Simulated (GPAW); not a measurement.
# CaCuH2 (R-3m) in GPAW: a series of runs

The runs below take CaCuH2 through relaxation of cell and atoms, with PBE, PBE+D3(BJ), PBE+D4.

Program: GPAW 26.7.0. These are calculated values, not measurements. Logs are shortened: lines on timing, memory, paths and dates and some standing lists are left out, and cuts for length are marked. The log counts tension as positive stress, the text compression.

## 1. The structure

It takes space group R-3m (No. 166, trigonal). The conventional cell has a = 3.890 Å, b = 3.890 Å, c = 13.072 Å, α = 90.00°, β = 90.00°, γ = 120.00°. Around Ca (site symmetry -3m) lie 6 H at 2.33 Å. Around Cu (site symmetry -3m) lie 2 H at 1.54 Å. Around H (site symmetry 3m) lie 1 Cu at 1.54 Å.

The cell was built by a generator and needn't be a form met in nature.

## 2. Relaxation of cell and atoms, PBE

The input, run.py:

```python
from ase import Atoms
from ase.filters import FrechetCellFilter
from ase.io import write
from ase.optimize import BFGS
from gpaw import GPAW, PW

atoms = Atoms(['Ca', 'Cu', 'H', 'H'],
              cell=[[1.945241188, 1.1230855235, 4.35738],
                    [-1.945241188, 1.1230855235, 4.35738],
                    [0.0, -2.246171047, 4.35738]],
              scaled_positions=[[0.5, 0.5, 0.5],
                                [0.0, 0.0, 0.0],
                                [0.88181, 0.88181, 0.88181],
                                [0.11819, 0.11819, 0.11819]],
              pbc=True)

calc = GPAW(mode=PW(600),
            xc='PBE',
            kpts={'size': (6, 6, 6), 'gamma': True},
            occupations={'name': 'fermi-dirac', 'width': 0.05},
            nbands=24,
            convergence={'density': 1e-05, 'forces': 0.0001},
            maxiter=150,
            txt='gpaw.txt')
atoms.calc = calc
opt = BFGS(FrechetCellFilter(atoms), trajectory='relax.traj', logfile='-')
done = opt.run(fmax=0.02, steps=60)
calc.write('gs.gpw')
write('result.traj', atoms)
print('Converged:', done)
print('Cell:', atoms.cell.cellpar().round(4))
print('Volume:', round(atoms.get_volume(), 4))
print(atoms.get_scaled_positions().round(5))
```

Potentials or basis: GPAW PAW data sets (gpaw-data 1.2.1), pw.

Run with:

```bash
$ OMP_NUM_THREADS=1 python run.py
```

gpaw.txt:

```text
__  _  _
 | _ |_)|_||  |
 |__||  | ||/\| - 26.7.0

Input parameters:
  mode=PW(ecut=600.0),
  convergence={'density': 1e-05, 'forces': 0.0001},
  kpts=MonkhorstPack(size=(6, 6, 6), gamma=True),
  maxiter=150,
  nbands=24,
  occupations=Occupations(name='fermi-dirac', width=0.05),
  xc=XC(name='PBE')

Diagonalizing LCAO Hamiltonian
Converting LCAO to pw mode

       H

       Ca

       H

       Cu

Atoms  # Å, Bohr magnetons
|   | symbol |         x |         y |         z |    initial magnetic moments |
|---|--------|-----------|-----------|-----------|-----------------------------|
| 0 |     Ca |  0.000000 |  0.000000 |  6.536070 | ( 0.0000,  0.0000,  0.0000) |
| 1 |     Cu |  0.000000 |  0.000000 |  0.000000 | ( 0.0000,  0.0000,  0.0000) |
| 2 |      H |  0.000000 | -0.000000 | 11.527144 | ( 0.0000,  0.0000,  0.0000) |
| 3 |      H | -0.000000 |  0.000000 |  1.544996 | ( 0.0000,  0.0000,  0.0000) |

Unit cell  # Å
| periodic |         x |         y |        z |  lengths |    angles |
|----------|-----------|-----------|----------|----------|-----------|
|      yes |  1.945241 |  1.123086 | 4.357380 | 4.902249 | 46.757299 |
|      yes | -1.945241 |  1.123086 | 4.357380 | 4.902249 | 46.757299 |
|      yes |  0.000000 | -2.246171 | 4.357380 | 4.902249 | 46.757299 |

Number of symmetries: 12
Symmetry operations  # r_c * U_cc + t_c -> r_c
|    | kind |            matrix            |
|----|------|------------------------------|
|  0 |  E   |  1, 0, 0,  0, 1, 0,  0, 0, 1 |
|  1 |  σ   |  1, 0, 0,  0, 0, 1,  0, 1, 0 |
|  2 |  σ   |  0, 1, 0,  1, 0, 0,  0, 0, 1 |
|  3 |  C3  |  0, 1, 0,  0, 0, 1,  1, 0, 0 |
|  4 |  C3  |  0, 0, 1,  1, 0, 0,  0, 1, 0 |
|  5 |  σ   |  0, 0, 1,  0, 1, 0,  1, 0, 0 |
|  6 |  C2  |  0, 0,-1,  0,-1, 0, -1, 0, 0 |
|  7 |  S6  |  0, 0,-1, -1, 0, 0,  0,-1, 0 |
|  8 |  S6  |  0,-1, 0,  0, 0,-1, -1, 0, 0 |
|  9 |  C2  |  0,-1, 0, -1, 0, 0,  0, 0,-1 |
| 10 |  C2  | -1, 0, 0,  0, 0,-1,  0,-1, 0 |
| 11 |  i   | -1, 0, 0,  0,-1, 0,  0, 0,-1 |
[... 201 lines left out ...]
|          8 |         1.059 |     2.000 |
[... 8 lines left out ...]
|         17 |        11.235 |     0.000 |
|         18 |        11.235 |     0.000 |
|        ... |               |           |
|         23 |        17.014 |     0.000 |

No gap
No difference between direct/indirect transitions

Stress tensor  # eV/Ang^3
|         x |         y |         z |
|-----------|-----------|-----------|
| -0.001262 | -0.000000 |  0.000000 |
|  0.000000 | -0.001262 |  0.000000 |
|  0.000000 |  0.000000 | -0.005037 |

Forces  # eV/Ang
|        x |        y |        z |
|----------|----------|----------|
|  0.00000 |  0.00000 |  0.00000 |  # Ca   0
|  0.00000 |  0.00000 | -0.00000 |  # Cu   1
|  0.00000 |  0.00000 | -0.08965 |  # H    2
| -0.00000 | -0.00000 |  0.08965 |  # H    3

Interpolating wave functions to new cell

       H

       Ca

       H

       Cu

Atoms  # Å, Bohr magnetons
|   | symbol |         x |         y |         z |    initial magnetic moments |
|---|--------|-----------|-----------|-----------|-----------------------------|
| 0 |     Ca | -0.000000 |  0.000000 |  6.537749 | ( 0.0000,  0.0000,  0.0000) |
| 1 |     Cu |  0.000000 |  0.000000 | -0.000000 | ( 0.0000,  0.0000,  0.0000) |
| 2 |      H | -0.000000 | -0.000000 | 11.528824 | ( 0.0000,  0.0000,  0.0000) |
| 3 |      H | -0.000000 |  0.000000 |  1.546674 | ( 0.0000,  0.0000,  0.0000) |

Unit cell  # Å
| periodic |         x |         y |        z |  lengths |    angles |
|----------|-----------|-----------|----------|----------|-----------|
|      yes |  1.945366 |  1.123158 | 4.358500 | 4.903310 | 46.749764 |
|      yes | -1.945366 |  1.123158 | 4.358500 | 4.903310 | 46.749764 |
|      yes | -0.000000 | -2.246316 | 4.358500 | 4.903310 | 46.749764 |

Number of symmetries: 12
Symmetry operations  # r_c * U_cc + t_c -> r_c
|    | kind |            matrix            |
|----|------|------------------------------|
|  0 |  E   |  1, 0, 0,  0, 1, 0,  0, 0, 1 |
|  1 |  σ   |  1, 0, 0,  0, 0, 1,  0, 1, 0 |
|  2 |  σ   |  0, 1, 0,  1, 0, 0,  0, 0, 1 |
|  3 |  C3  |  0, 1, 0,  0, 0, 1,  1, 0, 0 |
|  4 |  C3  |  0, 0, 1,  1, 0, 0,  0, 1, 0 |
|  5 |  σ   |  0, 0, 1,  0, 1, 0,  1, 0, 0 |
|  6 |  C2  |  0, 0,-1,  0,-1, 0, -1, 0, 0 |
|  7 |  S6  |  0, 0,-1, -1, 0, 0,  0,-1, 0 |
|  8 |  S6  |  0,-1, 0,  0, 0,-1, -1, 0, 0 |
|  9 |  C2  |  0,-1, 0, -1, 0, 0,  0, 0,-1 |
| 10 |  C2  | -1, 0, 0,  0, 0,-1,  0,-1, 0 |
| 11 |  i   | -1, 0, 0,  0,-1, 0,  0, 0,-1 |
[... 197 lines left out ...]
|          8 |         1.060 |     2.000 |
[... 8 lines left out ...]
|         17 |        11.232 |     0.000 |
|         18 |        11.233 |     0.000 |
|        ... |               |           |
|         23 |        17.009 |     0.000 |

No gap
No difference between direct/indirect transitions

Stress tensor  # eV/Ang^3
|         x |         y |         z |
|-----------|-----------|-----------|
| -0.001221 |  0.000000 | -0.000000 |
|  0.000000 | -0.001221 | -0.000000 |
| -0.000000 | -0.000000 | -0.004100 |

Forces  # eV/Ang
|        x |        y |        z |
|----------|----------|----------|
|  0.00000 |  0.00000 |  0.00000 |  # Ca   0
|  0.00000 | -0.00000 |  0.00000 |  # Cu   1
|  0.00000 |  0.00000 | -0.07265 |  # H    2
| -0.00000 | -0.00000 |  0.07265 |  # H    3

Interpolating wave functions to new cell

       H

       Ca

       H

       Cu

Atoms  # Å, Bohr magnetons
|   | symbol |         x |         y |         z |    initial magnetic moments |
|---|--------|-----------|-----------|-----------|-----------------------------|
| 0 |     Ca | -0.000000 | -0.000000 |  6.545225 | ( 0.0000,  0.0000,  0.0000) |
| 1 |     Cu | -0.000000 | -0.000000 | -0.000000 | ( 0.0000,  0.0000,  0.0000) |
| 2 |      H | -0.000000 | -0.000000 | 11.536328 | ( 0.0000,  0.0000,  0.0000) |
| 3 |      H | -0.000000 | -0.000000 |  1.554123 | ( 0.0000,  0.0000,  0.0000) |

Unit cell  # Å
| periodic |         x |         y |        z |  lengths |    angles |
|----------|-----------|-----------|----------|----------|-----------|
|      yes |  1.946028 |  1.123540 | 4.363484 | 4.908091 | 46.718359 |
|      yes | -1.946028 |  1.123540 | 4.363484 | 4.908091 | 46.718359 |
|      yes | -0.000000 | -2.247080 | 4.363484 | 4.908091 | 46.718359 |

Number of symmetries: 12
Symmetry operations  # r_c * U_cc + t_c -> r_c
|    | kind |            matrix            |
|----|------|------------------------------|
|  0 |  E   |  1, 0, 0,  0, 1, 0,  0, 0, 1 |
|  1 |  σ   |  1, 0, 0,  0, 0, 1,  0, 1, 0 |
|  2 |  σ   |  0, 1, 0,  1, 0, 0,  0, 0, 1 |
|  3 |  C3  |  0, 1, 0,  0, 0, 1,  1, 0, 0 |
|  4 |  C3  |  0, 0, 1,  1, 0, 0,  0, 1, 0 |
|  5 |  σ   |  0, 0, 1,  0, 1, 0,  1, 0, 0 |
|  6 |  C2  |  0, 0,-1,  0,-1, 0, -1, 0, 0 |
|  7 |  S6  |  0, 0,-1, -1, 0, 0,  0,-1, 0 |
|  8 |  S6  |  0,-1, 0,  0, 0,-1, -1, 0, 0 |
|  9 |  C2  |  0,-1, 0, -1, 0, 0,  0, 0,-1 |
| 10 |  C2  | -1, 0, 0,  0, 0,-1,  0,-1, 0 |
| 11 |  i   | -1, 0, 0,  0,-1, 0,  0, 0,-1 |
[... 198 lines left out ...]
|          8 |         1.066 |     2.000 |
[... 8 lines left out ...]
|         17 |        11.220 |     0.000 |
|         18 |        11.220 |     0.000 |
|        ... |               |           |
|         23 |        16.985 |     0.000 |

No gap
No difference between direct/indirect transitions

Stress tensor  # eV/Ang^3
|         x |         y |         z |
|-----------|-----------|-----------|
| -0.001005 | -0.000000 | -0.000000 |
| -0.000000 | -0.001005 | -0.000000 |
| -0.000000 | -0.000000 | -0.000015 |

Forces  # eV/Ang
|        x |        y |        z |
|----------|----------|----------|
|  0.00000 |  0.00000 |  0.00000 |  # Ca   0
|  0.00000 |  0.00000 |  0.00000 |  # Cu   1
| -0.00000 | -0.00000 |  0.00076 |  # H    2
|  0.00000 |  0.00000 | -0.00076 |  # H    3

# Writing to gs.gpw (mode='')
```

stdout:

```text
Step          Energy          fmax
BFGS:    0      -13.271791        0.089655
BFGS:    1      -13.272087        0.072670
BFGS:    2      -13.272767        0.014386
Converged: True
Cell: [ 4.9081  4.9081  4.9081 46.7184 46.7184 46.7184]
Volume: 57.243
[[0.5     0.5     0.5    ]
 [0.      0.      0.     ]
 [0.88128 0.88128 0.88128]
 [0.11872 0.11872 0.11872]]
```

It took 1.9 min on 1 thread of Arm Neoverse V1, shared host; peak memory 0.26 GiB.

Results:

```
Free energy                            : -13.2728 eV
Relaxed volume                         : 14.31 Å³/atom
Relaxed cell                           : a = 4.908 Å, b = 4.908 Å, c = 4.908 Å, α = 46.72°, β = 46.72°, γ = 46.72°
Space group after relaxing (to 0.05 Å) : R-3m (No. 166)
Energy gained by relaxing              : 0.2 meV/atom
Ionic steps                            : 3
Pressure after relaxing                : 0.1 GPa
Band gap on the k mesh                 : none (metal or under the smearing width)
```

The path:
```csv
step,energy change (eV),largest force (eV/Å),pressure (GPa),volume (Å³)
1,0.0000,0.0897,0.40,57.12
2,-0.0003,0.0727,0.35,57.14
3,-0.0010,0.0008,0.11,57.24
```

Final structure:
```xyz
4
Lattice="1.9460 1.1235 4.3635 -1.9460 1.1235 4.3635 0.0000 -2.2471 4.3635" Properties=species:S:1:pos:R:3 pbc="T T T"
Ca    0.0000    0.0000    6.5452
Cu    0.0000    0.0000    0.0000
H     0.0000    0.0000   11.5363
H     0.0000    0.0000    1.5541
```

Caveat: with this Cu data set, volumes or pressures lay over 1.5 % or 2 GPa off other programs in two to four cells of ten; the real-space grid changes only in steps as the cell moves.

(Continued in part 2 of 3.)
